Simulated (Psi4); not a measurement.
# AsH2 (SMILES [AsH2]) at UHF/cc-pVTZ

Aim: the vertical ionisation energy of AsH2 at UHF/cc-pVTZ, from 2 runs. Input form: a Python script.

The calculation is run with Psi4 1.11.

## 1. The structure to begin with

AsH2: 3 atoms, total charge 0, spin state doublet. As SMILES, `[AsH2]`. The shape is that of a PBE0-D4/def2-TZVP optimisation.

Bond lengths: As1–H2 1.526 Å, As1–H3 1.526 Å. Angles: H2–As1–H3 90.7°.

## 2. A single-point energy at UHF/cc-pVTZ

ash2.xyz

```xyz
3
AsH2
As    -0.573310     0.327430    -0.274790
H      0.680410     0.795730     0.459110
H     -0.107090    -1.123160    -0.184320
```

job.py

```python
import psi4

psi4.set_memory(2200000000)
psi4.set_num_threads(1)
psi4.core.set_output_file('psi4.out', False)

with open('ash2.xyz') as f:
    atoms = ''.join(f.readlines()[2:])
mol = psi4.geometry('0 2\n' + atoms + 'symmetry c1')

psi4.set_options({
    'basis': 'cc-pVTZ',
    'reference': 'uhf',
    'puream': True,
    'e_convergence': 1e-09,
    'd_convergence': 1e-08,
    'scf_type': 'pk',
    'maxiter': 100,
})

E, wfn = psi4.energy('scf', molecule=mol, return_wfn=True)
psi4.oeprop(wfn, 'QUADRUPOLE', 'MULLIKEN_CHARGES', 'WIBERG_LOWDIN_INDICES', title='SCF')
print(f'total energy {E:.8f} hartree = {E * 27.211386:.5f} eV')
```

Launch:

```
$ python job.py
```

psi4.out:

```text
[...]
  Running in c1 symmetry.
[...]
  Nuclear repulsion =   23.125517239658073
[...]
  Multiplicity = 2
[...]
  Nalpha       = 18
  Nbeta        = 17
[...]
    Number of basis functions: 71
[...]
   @UHF iter   1: -2234.66023386789220   -3.26659e+00   2.40578e-02 DIIS/ADIIS
[...]
   @UHF iter  13: -2235.38493376041424   -3.63798e-12   3.25718e-09 DIIS
[...]
   @S^2 Observed:                7.651286978E-01
[...]
    Orbital Energies [Eh]
    ---------------------
    Alpha Occupied:
       1A   -432.578954     2A    -56.302200     3A    -50.149680
       4A    -50.146225     5A    -50.145598     6A     -8.026312
       7A     -5.886649     8A     -5.877520     9A     -5.874454
      10A     -2.113827    11A     -2.112601    12A     -2.109223
      13A     -2.108672    14A     -2.105501    15A     -0.830536
      16A     -0.495065    17A     -0.417287    18A     -0.357498
    Alpha Virtual:
      19A      0.128335    20A      0.138155    21A      0.280120
      22A      0.282209    23A      0.310322    24A      0.332669
      25A      0.381434    26A      0.386049    27A      0.392113
[...]
  @UHF Final Energy: -2235.38493376041424
   => Energetics <=
    Nuclear Repulsion Energy =             23.1255172396580733
    One-Electron Energy =               -3162.2474276045459192
    Two-Electron Energy =                 903.7369766044737389
    Total Energy =                      -2235.3849337604142420
  UHF NO Occupations:
  HONO-2 :   16  A 1.9990722
  HONO-1 :   17  A 1.9938360
[...]
 Multipole Moments:
 ------------------------------------------------------------------------------------
     Multipole            Electronic (a.u.)      Nuclear  (a.u.)        Total (a.u.)
 ------------------------------------------------------------------------------------
 L = 1.  Multiply by 2.5417464519 to convert [e a0] to [Debye]
 Dipole X            :         -1.8267293            1.9492763            0.1225469
 Dipole Y            :          0.9465940           -1.0100898           -0.0634957
 Dipole Z            :         -0.0000000           -0.0000000           -0.0000000
 Magnitude           :                                                    0.1380198
 L = 2.  Multiply by 1.3450342976 to convert [e a0^2] to [Debye ang]
 Quadrupole XX       :        -23.1163710            7.9994804          -15.1168906
 Quadrupole XY       :          0.2442590            0.2184257            0.4626846
[...]
  Mulliken Charges: (a.u.)
   Center  Symbol    Alpha    Beta     Spin     Total
       1    AS    17.01951 15.90026  1.11925  0.08023
       2     H     0.49024  0.54987 -0.05963 -0.04011
       3     H     0.49024  0.54987 -0.05963 -0.04011
   Total alpha = 18.00000, Total beta = 17.00000, Total charge =  0.00000
  Wiberg Bond Indices using Orthogonal Lowdin Orbitals:
  Total Bond Index:
  Irrep: 1 Size: 3 x 3
[...]
```

The script printed:

```text
total energy -2235.38493376 hartree = -60827.92229 eV
```

It took 40 s on 1 thread of Intel Xeon at 2.50GHz (Skylake/Cascade Lake), shared host; peak memory 1 GiB.

## 3. The singlet cation

ash2.py

```python
import psi4

psi4.set_memory(2200000000)
psi4.set_num_threads(1)
psi4.core.set_output_file('psi4.out', False)

molecule = psi4.geometry("""
1 1
As    -0.573310     0.327430    -0.274790
H      0.680410     0.795730     0.459110
H     -0.107090    -1.123160    -0.184320
symmetry c1
""")

psi4.set_options({
    'basis': 'cc-pVTZ',
    'puream': True,
    'e_convergence': 1e-09,
    'd_convergence': 1e-08,
    'scf_type': 'pk',
})

e_tot, wfn = psi4.energy('hf', return_wfn=True)
psi4.oeprop(wfn, 'DIPOLE', 'QUADRUPOLE', 'LOWDIN_CHARGES')
print(f'hf energy: {e_tot:.10f} Eh')
for k, v in sorted(psi4.core.scalar_variables().items()):
    print(f'{k:45s} {v:18.10f}')
```

Launch:

```
$ python ash2.py
```

psi4.out:

```text
[...]
  Running in c1 symmetry.
[...]
  Nuclear repulsion =   23.125517239658073
[...]
  Multiplicity = 1
[...]
  Nalpha       = 17
  Nbeta        = 17
[...]
    Number of basis functions: 71
[...]
   @RHF iter   1: -2234.52650084199149   -3.13286e+00   2.22171e-02 DIIS/ADIIS
[...]
   @RHF iter   9: -2235.05627196147725   -2.13731e-11   8.55667e-09 DIIS
[...]
    Orbital Energies [Eh]
    ---------------------
    Doubly Occupied:
       1A   -432.928748     2A    -56.650385     3A    -50.496337
       4A    -50.493598     5A    -50.493074     6A     -8.371296
       7A     -6.230232     8A     -6.219744     9A     -6.216919
      10A     -2.465518    11A     -2.461187    12A     -2.457649
      13A     -2.446850    14A     -2.443822    15A     -1.095977
      16A     -0.779608    17A     -0.697805
[...]
  @RHF Final Energy: -2235.05627196147725
   => Energetics <=
    Nuclear Repulsion Energy =             23.1255172396580733
    One-Electron Energy =               -3150.4660840130200086
    Two-Electron Energy =                 892.2842948118848199
    Total Energy =                      -2235.0562719614772504
[...]
 Multipole Moments:
 ------------------------------------------------------------------------------------
     Multipole            Electronic (a.u.)      Nuclear  (a.u.)        Total (a.u.)
 ------------------------------------------------------------------------------------
 L = 1.  Multiply by 2.5417464519 to convert [e a0] to [Debye]
 Dipole X            :         -1.5569749            1.9492763            0.3923014
 Dipole Y            :          0.8068069           -1.0100898           -0.2032828
 Dipole Z            :         -0.0000000           -0.0000000           -0.0000000
 Magnitude           :                                                    0.4418419
 L = 2.  Multiply by 1.3450342976 to convert [e a0^2] to [Debye ang]
 Quadrupole XX       :        -19.8119768            7.9994804          -11.8124964
 Quadrupole XY       :          0.1792686            0.2184257            0.3976943
[...]
```

The script printed:

```text
hf energy: -2235.0562719615 Eh
CURRENT ENERGY                                  -2235.0562719615
CURRENT REFERENCE ENERGY                        -2235.0562719615
DD SOLVATION ENERGY                                 0.0000000000
HF KINETIC ENERGY                                2235.0355603973
HF POTENTIAL ENERGY                             -4470.0918323588
HF TOTAL ENERGY                                 -2235.0562719615
HF VIRIAL RATIO                                     2.0000092668
NUCLEAR REPULSION ENERGY                           23.1255172397
ONE-ELECTRON ENERGY                             -3150.4660840130
PCM POLARIZATION ENERGY                             0.0000000000
PE ENERGY                                           0.0000000000
SCF ITERATION ENERGY                            -2235.0562719615
SCF ITERATIONS                                      9.0000000000
SCF TOTAL ENERGY                                -2235.0562719615
TWO-ELECTRON ENERGY                               892.2842948119
```

Run time: 35 s. Hardware: 1 thread of Intel Xeon at 2.50GHz (Skylake/Cascade Lake), shared host; peak memory 1 GiB.

## 4. Results

At UHF/cc-pVTZ:

| quantity | value |
| --- | --- |
| doublet AsH2: total energy | -2235.38493 Eh |
| doublet AsH2: dipole moment | 0.35 D |
| doublet AsH2: HOMO energy (highest over α and β) | -9.73 eV |
| doublet AsH2: LUMO energy (lowest over α and β) | 0.75 eV |
| doublet AsH2: ⟨S²⟩ | 0.765 |
| singlet cation: total energy | -2235.05627 Eh |
| singlet cation: HOMO energy | -18.99 eV |
| singlet cation: LUMO energy | -8.23 eV |
| singlet cation: HOMO–LUMO gap | 10.76 eV |
| vertical ionisation energy (to the singlet cation) | 8.943 eV |

The vertical ionisation energy comes to 8.94 eV (206 kcal/mol). Only the singlet of the ionised species was computed; a triplet could lie lower.
